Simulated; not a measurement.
**EuS (Pm-3m): seeking the equilibrium cell**

Where does the pressure of EuS (Pm-3m) vanish?

Method: DFT PBE+U (U_eff = 6 eV on Eu 4f), scalar-relativistic, plane waves, PAW.

**1. Starting point**

It takes space group Pm-3m (No. 221, cubic). Conventional cell: a = 3.596 Å, b = 3.596 Å, c = 3.596 Å, α = 90.00°, β = 90.00°, γ = 90.00°. Around Eu (site symmetry m-3m) lie 8 S at 3.11 Å. Around S (site symmetry m-3m) lie 8 Eu at 3.11 Å.

As a file:

```cif
data_structure
_symmetry_space_group_name_H-M 'P 1'
_symmetry_Int_Tables_number 1
_cell_length_a 3.5961
_cell_length_b 3.5961
_cell_length_c 3.5961
_cell_angle_alpha 90.000
_cell_angle_beta 90.000
_cell_angle_gamma 90.000
_cell_volume 46.51
loop_
_atom_site_label
_atom_site_type_symbol
_atom_site_fract_x
_atom_site_fract_y
_atom_site_fract_z
_atom_site_occupancy
Eu1 Eu 0.00000 0.00000 0.00000 1
S1 S 0.50000 0.50000 0.50000 1
```

Starting moments: Eu 7.00 μB.

**2. First run, at the start cell**

input.yaml reads:

```yaml
crystal:
  lattice:
    - [3.59612816, 0.0, 0.0]
    - [0.0, 3.59612816, 0.0]
    - [0.0, 0.0, 3.59612816]
  atoms:
    - { symbol: Eu, position: [0.0, 0.0, 0.0], spin: 7.0 }
    - { symbol: S, position: [0.5, 0.5, 0.5] }
basis:
  ecutwfc: 420
  ecutrho_ratio: 4
kpoints:
  mp_grid: { grid: [4, 4, 4] }
hamiltonian:
  xc: pbe
  hubbard: { sites: [{ species: Eu, l: f, u_eff: 6.0 }] }
scf:
  occupations: { method: gaussian, width: 0.05 }
output:
  forces: true
  stress: true
  eigenvalues: true
  populations: true
  hubbard: { sites: [{ species: Eu, l: f }] }
magnetization:
  spin_polarized: true
```

On the command line:

```sh
dft run input.yaml --threads 2 --pin off --max-ram 5120MiB --backend cpu --events-out ev --progress --plain --runs-dir out
```

The log of the run:

```text
Warning: RAYON_NUM_THREADS=2 ignored (pool sized by the plan → 2); use --threads N
Eu: projections on atomic orbitals take those of the free atom [Kr 4d10] 4f7 5s2 5p6 5d0 6s2, of charge +0.00 (hamiltonian.pseudopotentials.projection_atoms); the dataset's partial waves leave at most 1.0e-3 of an orbital's norm unspanned inside its sphere
S: projections on atomic orbitals take those of the free atom [Ne] 3s2 3p4, of charge +0.00 (hamiltonian.pseudopotentials.projection_atoms); the dataset's partial waves leave at most 1.6e-7 of an orbital's norm unspanned inside its sphere
Engine: dft, x86_64-unknown-linux-gnu
Pseudopotentials: kind: paw
Pseudopotential: Eu, paw, valence charge 17, recommended cutoff 420 eV (normal), Eu.paw
Pseudopotential: S, paw, valence charge 6, recommended cutoff 420 eV (normal), S.paw
Functional definition: PBE
  parameter kappa = 0.804
  parameter beta = 0.06672455060314922
  exchange = pbe_x(kappa = kappa, mu = beta*pi^2/3)
  correlation = pbe_c(beta = beta)
Crystal: 2 atoms, lattice volume = 46.506 Å³
Basis set: ecut = 420 eV, 925 PW (Γ), exchange–correlation on 50×50×50 points (8 copies of the dense FFT grid, shifted against one another)
Bands: 22, of which v1, the nominal top of the filled ones, is band 12 counted from 1 (11 counted from 0)
Symmetry: 48 space group operations
Space group: Pm-3m (ITA 221), of the structure as read, at distance tolerance 3.6e-5 Å
Magnetic group: BNS 221.92 (UNI 1594), of the structure as read, at distance tolerance 3.6e-5 Å
k-points: 10 of 64
Non-local potential: Eu, projectors of the file, l = 0: 3, l = 1: 2, l = 2: 2, l = 3: 3
Non-local potential: S, projectors of the file, l = 0: 2, l = 1: 2, l = 2: 2
PAW form: soft (Blöchl's): semilocal exchange-correlation on the pseudo side does not see the compensation charge
PAW one-centre angular grid: Eu, 590 points (default); XC on 64 Gauss nodes
PAW one-centre angular grid: S, 110 points (default); XC on 64 Gauss nodes
Initial density: superposition of atomic densities (chi_scale 0.1, normalization cell)
Initial wavefunctions: pseudopotential atomic-orbital guess
Functional: x = pbe(κ = 0.804, μ = 0.2195149727645171), c = pbe(β = 0.06672455060314922)
SCF iter   1: F=—  HF=-9670.002896 eV  |F-HF|=—  |Δ(HF+E_count)|=         —  Δρ=5.56e-2 (↑5.56e-2 ↓3.53e-2)  dr2=1.55e0  dr2_m=5.02e-1  M=7.000 μB ∫|m|=7.088 μB  β_m=0.30  ethr=3.10e-3  ⟨swp⟩=7.0  Hψ=2190  notcnv=0  defer=2
preconditioner: auto → none  [insulator: Δε(μ)=0.227 eV  Ē_g=14.706 eV  σ=0.050 eV  W_gap=1.00  n_scr=6 (ndim 8)  ℏωp=25.0 eV  f_vac=0.000  D(μ)=0.02/eV (n_scr^D=0)  ε∞_Penn≈3.9]
SCF iter   2: F=—  HF=-9670.566341 eV  |F-HF|=—  |Δ(HF+E_count)|=   5.63e-1  Δρ=3.04e-2 (↑3.04e-2 ↓2.13e-2)  dr2=2.56e-1  dr2_m=2.10e-1  M=7.000 μB ∫|m|=7.121 μB  β_m=0.41  ethr=3.10e-3  ⟨swp⟩=3.0  Hψ=1064  notcnv=0
SCF iter   3: F=—  HF=-9671.446855 eV  |F-HF|=—  |Δ(HF+E_count)|=   8.81e-1  Δρ=1.52e-2 (↑1.52e-2 ↓8.50e-3)  dr2=4.44e-2  dr2_m=4.63e-2  M=7.000 μB ∫|m|=7.153 μB  β_m=0.61  ethr=1.11e-3  ⟨swp⟩=2.9  Hψ=974  notcnv=0
SCF iter   4: F=—  HF=-9671.917083 eV  |F-HF|=—  |Δ(HF+E_count)|=   4.70e-1  Δρ=5.20e-3 (↑5.20e-3 ↓2.06e-3)  dr2=1.04e-2  dr2_m=4.01e-3  M=7.000 μB ∫|m|=7.144 μB  β_m=0.78  ethr=1.93e-4  ⟨swp⟩=3.0  Hψ=985  notcnv=0
SCF iter   5: F=—  HF=-9671.938499 eV  |F-HF|=—  |Δ(HF+E_count)|=   2.14e-2  Δρ=3.37e-3 (↑3.37e-3 ↓1.69e-3)  dr2=1.42e-2  dr2_m=1.00e-3  M=7.000 μB ∫|m|=7.140 μB  β_m=0.65  ethr=4.52e-5  ⟨swp⟩=3.1  Hψ=955  notcnv=0
SCF iter   6: F=—  HF=-9671.934850 eV  |F-HF|=—  |Δ(HF+E_count)|=   3.65e-3  Δρ=7.49e-4 (↑7.49e-4 ↓2.76e-4)  dr2=2.71e-4  dr2_m=5.48e-5  M=7.000 μB ∫|m|=7.131 μB  β_m=0.62  ethr=4.52e-5  ⟨swp⟩=3.0  Hψ=994  notcnv=0
SCF iter   7: F=—  HF=-9671.934917 eV  |F-HF|=—  |Δ(HF+E_count)|=   6.74e-5  Δρ=2.83e-4 (↑2.83e-4 ↓1.01e-4)  dr2=3.31e-5  dr2_m=9.64e-6  M=7.000 μB ∫|m|=7.130 μB  β_m=0.81  ethr=1.18e-6  ⟨swp⟩=2.0  Hψ=876  notcnv=0
Initial density: handed on by an earlier stage of this run
iter 1 solved again at ethr=1.66e-7 eV; its pass at ethr=4.35e-6 eV (dr2=3.81e-5 eV) is discarded
SCF iter   1: F=—  HF=-9671.934920 eV  |F-HF|=—  |Δ(HF+E_count)|=         —  Δρ=3.17e-4 (↑3.17e-4 ↓1.03e-4)  dr2=4.13e-5  dr2_m=1.19e-5  M=7.000 μB ∫|m|=7.130 μB  ethr=1.66e-7  ⟨swp⟩=1.6  Hψ=3448  notcnv=0
iteration 1: the SCF starts in the orbital order of the open f shells that the search before it chose, by its bands or by converging an SCF in each of two, with that order's moments; no other order was found more than 0.2 meV higher (one found slightly lower counts as degenerate)
preconditioner: auto → none  [insulator: Δε(μ)=0.303 eV  Ē_g=14.404 eV  σ=0.050 eV  W_gap=1.00  n_scr=6 (ndim 8)  ℏωp=25.0 eV  f_vac=0.000  D(μ)=0.00/eV (n_scr^D=0)  ε∞_Penn≈4.0]
SCF iter   2: F=—  HF=-9671.934965 eV  |F-HF|=—  |Δ(HF+E_count)|=   4.45e-5  Δρ=4.48e-4 (↑4.48e-4 ↓9.60e-5)  dr2=1.14e-4  dr2_m=1.50e-5  M=7.000 μB ∫|m|=7.129 μB  β_m=0.30  ethr=1.66e-7  ⟨swp⟩=2.1  Hψ=811  notcnv=0
SCF iter   3: F=—  HF=-9671.934913 eV  |F-HF|=—  |Δ(HF+E_count)|=   5.20e-5  Δρ=5.07e-5 (↑5.07e-5 ↓1.33e-5)  dr2=1.77e-6  dr2_m=1.77e-7  M=7.000 μB ∫|m|=7.129 μB  β_m=0.31  ethr=1.66e-7  ⟨swp⟩=2.0  Hψ=798  notcnv=0
SCF iter   4: F=—  HF=-9671.934912 eV  |F-HF|=—  |Δ(HF+E_count)|=   5.55e-7  Δρ=1.67e-5 (↑1.67e-5 ↓7.63e-6)  dr2=1.03e-7  dr2_m=4.96e-8  M=7.000 μB ∫|m|=7.129 μB  β_m=0.38  ethr=7.68e-9  ⟨swp⟩=2.6  Hψ=659  notcnv=0
SCF iter   5: F=-9671.934912 eV  HF=-9671.934912 eV  |F-HF|=2.66e-8  |Δ(HF+E_count)|=   2.40e-8  Δρ=7.06e-6 (↑7.06e-6 ↓6.88e-6)  dr2=2.02e-9  dr2_m=1.96e-8  M=7.000 μB ∫|m|=7.129 μB  ethr=4.35e-10  ⟨swp⟩=5.5  Hψ=1752  notcnv=0
SCF 1 converged in 5 iterations: F = -9671.934912 eV  dr2 = 2.02e-9
SCF converged after 12 iterations (7 of them in the search for the orbital order of the open f shells)
Magnetization: 7.0000 μB (15.0000 up, 8.0000 down)
Absolute magnetization: 7.1288 μB (∫|ρ↑−ρ↓|, with the PAW one-centre terms)
Spin contamination: 0.0091 ħ² per cell (⟨S²⟩ above its minimum at these occupations)
Per-site moments (μB) at R_I (Å): [(6.911591982789272, 1.2846645660026437), (-0.06031278209351265, 1.2846645660026437)]
Free energy (F): -9671.934912 eV
Harris-Foulkes:  -9671.934912 eV  (|F-HF|=2.66e-8)
Internal energy: -9671.934912 eV  (E = F + TS)
E sigma→0 (E₀):  -9671.934912 eV
Entropy (-TS):   -0.000000 eV (-0.000 meV/atom)
Fermi energy:    11.298331 eV
--- Per-component energies (eV) ---
  E_band       = 19.422861
  E_kinetic    = 458.749214
  E_local      = -1994.475994  (includes V_loc(G=0)·N_el)
  E_nonlocal   = 509.948967
  E_hartree    = 795.384787
  E_xc         = -275.138516
  E_vxc        = -291.454358  (∫ρ·V_xc dr)
  E_hubbard    = 0.113408  (on-site DFT+U / exact-exchange correction)
  E_vhub       = -20.756950  (the Hubbard potential's part of the band-sum identity)
  E_paw        = -6992.799143  (= ΣΔE_a)
  E_vpaw       = -233.355814  (= ΣTr[D̂ρ^β])
  E_aug_tail   = 0.000001  (compensation charges beyond the density's cutoff)
  E_ewald      = -2173.717635
  E_smearing   = -0.000000  (= −TS)
  E_closure    = 0.000000  (closes the sum)
  Σ components = -9671.934912   (vs F -9671.934912, Δ=0.00e0)
--- Forces (eV/Å), atoms counted from 1 ---
  atom   1  Eu    -0.00000000     0.00000000     0.00000000
  atom   2  S      0.00000000     0.00000000     0.00000000
  max |Σ_I F_I| component: 5.39e-30 eV/Å
--- Stress (GPa, compression-positive) ---
        2.316814       0.000000       0.000000
       -0.000000       2.316814      -0.000000
        0.000000       0.000000       2.316814
  P = ⅓ Tr σ = 2.3168 GPa (23.168 kbar)
--- Band table (eV; the first three rows and the last of 20) ---
  k-point 0 ↑: bands = ["-29.1708", "-7.8369", "-7.8369", "-7.8369", "-1.4709", "8.9487", "8.9487", "8.9487", "9.3299", "9.3299", "9.3299", "9.4541", "10.6789", "10.6789", "10.6789", "11.4495", "11.4495", "13.6064", "16.6281", "16.6281", "16.6281", "21.5670"]
  k-point 1 ↑: bands = ["-29.1542", "-8.1698", "-7.8063", "-7.8063", "-1.0042", "7.6219", "9.0668", "9.0668", "9.2314", "9.3611", "9.3611", "9.4245", "9.4504", "10.2310", "10.2310", "11.9509", "13.6995", "15.7056", "16.9304", "16.9304", "16.9528", "19.3069"]
  k-point 2 ↑: bands = ["-29.1370", "-8.4734", "-7.7757", "-7.7757", "-0.4975", "6.3030", "9.1483", "9.3065", "9.3436", "9.3436", "9.3956", "9.5074", "9.5074", "9.5238", "9.5238", "12.5771", "16.5886", "17.2061", "17.3356", "17.5310", "17.5310", "17.6673"]
  k-point 9 ↓: bands = ["-25.9154", "-5.9218", "-5.9218", "-5.9218", "-0.0572", "7.1278", "7.1278", "7.1278", "17.5391", "17.5391", "17.5391", "19.0514", "19.0514", "19.0514", "20.0614", "20.0614", "20.0614", "20.1184", "20.2127", "20.2127", "20.2127", "20.5122"]
Occupation matrices written to <dir>
--- Löwdin populations: 2 sites ---
  site symbol       q [e]    m [muB]
     0     Eu     16.6764     7.0722
     1      S      6.2880    -0.0771
  spilling = 0.001545 (of n_electrons = 23.000000)
--- Occupation matrices: 1 shell (run DFT+U table (all-electron-ortho-atomic); ε = 9.58e-4) ---
  Eu0 f_4F: site group Oh (m-3m)
  Eu0 f_4F up     Tr n = 6.9783  λ = 0.995 0.995 0.995 0.998 0.998 0.998 0.998  [3× z3 0.33 (T1u 1.00) T1u(1.00) | 4× z(x2-y2) 0.25 (T2u 0.75) T2u(0.75)]
  Eu0 f_4F dn     Tr n = 0.0162  λ = 0.002 0.002 0.002 0.002 0.002 0.002 0.006  [6× z3 0.17 (T1u 0.50) T1u(0.50) | xyz 1.00 (A2u 1.00) A2u(1.00)]
  Tr n, λ and their labels are of the run-group-symmetrised matrices; stabiliser: 48 of 96 elements of G0×{1,Θ} (closed), max defect 4.0e-15 at τ = 2.0e-4
```

Run time: 2.6 s. Hardware: 2 threads of Intel Xeon 6975P-C (Granite Rapids), shared host; peak memory 0.39 GiB.

In short: volume 23.253 Å³/atom, pressure 2.32 GPa, mesh gap 0.31 eV, moments in the atoms' spheres Eu 6.91; S -0.06 μB.

**3. The same volume, run 2**

Edit input.yaml of step 2 so:

```diff
@@ -12,3 +12,3 @@
 kpoints:
-  mp_grid: { grid: [4, 4, 4] }
+  mp_grid: { grid: [8, 8, 8] }
 hamiltonian:
@@ -18,2 +18,3 @@
   occupations: { method: gaussian, width: 0.05 }
+  lower_state_search: "off"
 output:
@@ -26 +27,7 @@
   spin_polarized: true
+checkpoint:
+  read: start.run
+  write: ck
+  compress: false
+  write_wavefunctions: false
+  write_every: 100000
```

start.run holds the state that an earlier run reached from these same starting moments.

On the command line:

```sh
dft run input.yaml --threads 2 --pin off --max-ram 5120MiB --backend cpu --events-out ev --progress --plain --runs-dir out
```

The log of the run:

```text
Warning: RAYON_NUM_THREADS=2 ignored (pool sized by the plan → 2); use --threads N
Eu: projections on atomic orbitals take those of the free atom [Kr 4d10] 4f7 5s2 5p6 5d0 6s2, of charge +0.00 (hamiltonian.pseudopotentials.projection_atoms); the dataset's partial waves leave at most 1.0e-3 of an orbital's norm unspanned inside its sphere
S: projections on atomic orbitals take those of the free atom [Ne] 3s2 3p4, of charge +0.00 (hamiltonian.pseudopotentials.projection_atoms); the dataset's partial waves leave at most 1.6e-7 of an orbital's norm unspanned inside its sphere
[... 9 set-up lines as earlier in the session ...]
Crystal: 2 atoms, lattice volume = 46.506 Å³
Basis set: ecut = 420 eV, 925 PW (Γ), exchange–correlation on 50×50×50 points (8 copies of the dense FFT grid, shifted against one another)
Bands: 19, of which v1, the nominal top of the filled ones, is band 12 counted from 1 (11 counted from 0)
[... 2 set-up lines as earlier in the session ...]
Magnetic group: BNS 221.92 (UNI 1594), of the structure as read, at distance tolerance 3.6e-5 Å
k-points: 35 of 512
[... 5 set-up lines as earlier in the session ...]
Initial density: read from a saved state, or passed on in memory by an earlier SCF of this step, an earlier step, the calling program or the single point that the run made first
Starting moments: Σ|m| = 7 μB on 1 of 2 sites; this step starts from the density that it was given
[... 2 set-up lines as earlier in the session ...]
iter 1 solved again at ethr=5.05e-6 eV; its pass at ethr=3.10e-3 eV (dr2=1.16e-3 eV) is discarded
SCF iter   1: F=—  HF=-9671.977507 eV  |F-HF|=—  |Δ(HF+E_count)|=         —  Δρ=7.52e-4 (↑7.52e-4 ↓4.26e-4)  dr2=1.17e-3  dr2_m=1.73e-5  M=7.000 μB ∫|m|=7.137 μB  β_m=0.30  ethr=5.05e-6  ⟨swp⟩=2.0  Hψ=9330  notcnv=0
preconditioner: auto → none  [insulator: Δε(μ)=0.306 eV  Ē_g=13.677 eV  σ=0.050 eV  W_gap=1.00  n_scr=6 (ndim 8)  ℏωp=25.0 eV  f_vac=0.000  D(μ)=0.00/eV (n_scr^D=0)  ε∞_Penn≈4.3]
SCF iter   2: F=—  HF=-9671.977221 eV  |F-HF|=—  |Δ(HF+E_count)|=   2.86e-4  Δρ=3.66e-4 (↑3.66e-4 ↓1.31e-4)  dr2=1.26e-4  dr2_m=9.37e-6  M=7.000 μB ∫|m|=7.137 μB  β_m=0.37  ethr=5.05e-6  ⟨swp⟩=2.0  Hψ=1611  notcnv=0
SCF iter   3: F=—  HF=-9671.977226 eV  |F-HF|=—  |Δ(HF+E_count)|=   4.27e-6  Δρ=1.35e-4 (↑1.35e-4 ↓9.84e-5)  dr2=1.30e-5  dr2_m=1.83e-6  M=7.000 μB ∫|m|=7.138 μB  β_m=0.47  ethr=5.48e-7  ⟨swp⟩=2.2  Hψ=1857  notcnv=0
SCF iter   4: F=—  HF=-9671.977237 eV  |F-HF|=—  |Δ(HF+E_count)|=   1.16e-5  Δρ=8.06e-5 (↑8.06e-5 ↓4.21e-5)  dr2=3.25e-6  dr2_m=8.46e-7  M=7.000 μB ∫|m|=7.138 μB  β_m=0.50  ethr=5.65e-8  ⟨swp⟩=2.1  Hψ=1889  notcnv=0
SCF iter   5: F=-9671.977240 eV  HF=-9671.977240 eV  |F-HF|=6.46e-8  |Δ(HF+E_count)|=   2.60e-6  Δρ=1.20e-5 (↑1.20e-5 ↓9.67e-6)  dr2=2.47e-8  dr2_m=3.89e-8  M=7.000 μB ∫|m|=7.139 μB  ethr=4.35e-10  ⟨swp⟩=5.1  Hψ=7284  notcnv=0
SCF 1 converged in 5 iterations: F = -9671.977240 eV  dr2 = 2.47e-8
SCF converged after 5 iterations
Magnetization: 7.0000 μB (15.0000 up, 8.0000 down)
Absolute magnetization: 7.1387 μB (∫|ρ↑−ρ↓|, with the PAW one-centre terms)
Spin contamination: 0.0100 ħ² per cell (⟨S²⟩ above its minimum at these occupations)
Per-site moments (μB) at R_I (Å): [(6.912277184463048, 1.2846645660026437), (-0.06541137526074108, 1.2846645660026437)]
Free energy (F): -9671.977240 eV
Harris-Foulkes:  -9671.977240 eV  (|F-HF|=6.46e-8)
Internal energy: -9671.977240 eV  (E = F + TS)
E sigma→0 (E₀):  -9671.977240 eV
Fermi energy:    11.285556 eV
--- Per-component energies (eV) ---
  E_band       = 19.271808
  E_kinetic    = 458.591284
  E_local      = -1994.198805  (includes V_loc(G=0)·N_el)
  E_nonlocal   = 509.815001
  E_hartree    = 795.238471
  E_xc         = -275.110464
  E_vxc        = -291.419059  (∫ρ·V_xc dr)
  E_hubbard    = 0.118208  (on-site DFT+U / exact-exchange correction)
  E_vhub       = -20.741212  (the Hubbard potential's part of the band-sum identity)
  E_paw        = -6992.713300  (= ΣΔE_a)
  E_vpaw       = -233.251445  (= ΣTr[D̂ρ^β])
  E_aug_tail   = 0.000001  (compensation charges beyond the density's cutoff)
  E_ewald      = -2173.717635
  E_smearing   = -0.000000  (= −TS)
  E_closure    = 0.000000  (closes the sum)
  Σ components = -9671.977240   (vs F -9671.977240, Δ=0.00e0)
--- Forces (eV/Å), atoms counted from 1 ---
  atom   1  Eu    -0.00000000    -0.00000000    -0.00000000
  atom   2  S      0.00000000    -0.00000000     0.00000000
  max |Σ_I F_I| component: 2.07e-30 eV/Å
--- Stress (GPa, compression-positive) ---
        1.990813       0.000000       0.000000
       -0.000000       1.990813       0.000000
       -0.000000       0.000000       1.990813
  P = ⅓ Tr σ = 1.9908 GPa (19.908 kbar)
--- Band table (eV; the first three rows and the last of 70) ---
  k-point 0 ↑: bands = ["-29.1628", "-7.8283", "-7.8283", "-7.8283", "-1.4993", "8.9458", "8.9458", "8.9458", "9.3308", "9.3308", "9.3308", "9.4572", "10.6620", "10.6620", "10.6620", "11.4451", "11.4451", "13.5907", "16.6333"]
  k-point 1 ↑: bands = ["-29.1580", "-7.9297", "-7.8193", "-7.8193", "-1.3648", "8.6228", "8.9745", "8.9745", "9.2996", "9.3398", "9.3398", "9.4485", "9.8770", "10.5362", "10.5362", "11.5849", "12.2890", "14.3373", "16.7014"]
  k-point 2 ↑: bands = ["-29.1462", "-8.1621", "-7.7977", "-7.7977", "-1.0331", "7.6046", "9.0633", "9.0633", "9.2320", "9.3618", "9.3618", "9.4276", "9.4544", "10.2175", "10.2175", "11.9476", "13.6931", "15.6876", "16.9310"]
  k-point 34 ↓: bands = ["-25.9072", "-5.9125", "-5.9125", "-5.9125", "-0.0958", "7.1081", "7.1081", "7.1081", "17.5341", "17.5341", "17.5341", "19.0422", "19.0422", "19.0422", "20.0631", "20.0631", "20.0631", "20.1197", "20.2146"]
Occupation matrices written to <dir>
--- Löwdin populations: 2 sites ---
  site symbol       q [e]    m [muB]
     0     Eu     16.6942     7.0796
     1      S      6.2714    -0.0839
  spilling = 0.001495 (of n_electrons = 23.000000)
--- Occupation matrices: 1 shell (run DFT+U table (all-electron-ortho-atomic); ε = 6.95e-4) ---
  Eu0 f_4F: site group Oh (m-3m)
  Eu0 f_4F up     Tr n = 6.9765  λ = 0.994 0.994 0.994 0.998 0.998 0.998 0.998  [3× z3 0.33 (T1u 1.00) T1u(1.00) | 4× z(x2-y2) 0.25 (T2u 0.75) T2u(0.75)]
  Eu0 f_4F dn     Tr n = 0.0160  λ = 0.002 0.002 0.002 0.002 0.002 0.002 0.006  [6× z3 0.17 (T1u 0.50) T1u(0.50) | xyz 1.00 (A2u 1.00) A2u(1.00)]
  Tr n, λ and their labels are of the run-group-symmetrised matrices; stabiliser: 48 of 96 elements of G0×{1,Θ} (closed), max defect 3.8e-15 at τ = 1.5e-4
```

Wall time 2.1 s (2 threads of Intel Xeon 6975P-C (Granite Rapids), shared host); peak memory 0.42 GiB.

Result: volume 23.253 Å³/atom, pressure 1.99 GPa, mesh gap 0.32 eV, moments in the atoms' spheres Eu 6.91; S -0.07 μB.

[end of part 1 of 2]
